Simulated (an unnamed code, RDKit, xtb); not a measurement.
**C2H11PSSi2: ranking a sample of isomers**

Which of a sample of isomers of C2H11PSSi2 is the most stable in the gas at 298.15 K, and what are its properties? The sample is small against all isomers, and the most stable one of this formula need not be in it.

Plan: many cheap relaxations first (GFN2-xTB), then density-functional screening, relaxation at B3LYP/def2-SVP, vibrations (at GFN2-xTB) and a final energy. The numbers are computed, not measured.

## (1) Possible bonding patterns

Isomers were taken from a list of plausible structures; this is a sample, not all of them. That gives 9 candidates.

| label | SMILES | spin |
| --- | --- | --- |
| c217 | C[SiH2]S[Si@H](C)P | singlet |
| c305 | CSC[SiH2][SiH2]P | singlet |
| c320 | C[SiH2][Si@H](P)SC | singlet |
| c385 | C[C@@H]([SiH3])S[SiH2]P | singlet |
| c410 | C[Si@H](P)CS[SiH3] | singlet |
| c673 | CCS[SiH2][P@H][SiH3] | singlet |
| c740 | CS[Si@](C)([SiH3])P | singlet |
| c963 | CS[C@@H]([SiH3])[SiH2]P | singlet |
| c974 | CC[SiH2]S[SiH2]P | singlet |

Candidates are built by distance geometry, with a force field where one applies, in up to four conformers (letters a to d).

**Question.** With final energies at CCSD(T)/def2-SVP + MP2/def2-TZVPP - MP2/def2-SVP, which structure will this search put lowest in free energy, and by what margin?

| quantity | value |
| --- | --- |
| lowest structure found | C[SiH2]S[Si@H](C)P, singlet |
| next finalist | CC[SiH2]S[SiH2]P, singlet, 13.7 kcal/mol higher in G |
| share at equilibrium, among the finalists | 100.0 % |

The search ends on `C[SiH2]S[Si@H](C)P`. Among the finalists first place is clear (13.7 kcal/mol); structures outside the list aren't covered. HF/STO-3G, r2SCAN-D4/def2-SVP, B3LYP/def2-SVP, HF/def2-SVP and MP2/def2-SVP already put its bonding pattern lowest among the structures in one piece; GFN2-xTB favours the singlet CC[SiH2]S[SiH2]P. 12 minima inside the window were never screened. The search is not exhaustive (a finite list of starts, one conformer a finalist), so a lower isomer can't be ruled out. Only 9 drawn patterns were tried, so whole families of isomers are missing, and the result ranks this sample alone. The lowest isomer need not be the one that is made and kept in a bottle, which depends on barriers.

One program was a development build of the unnamed code.
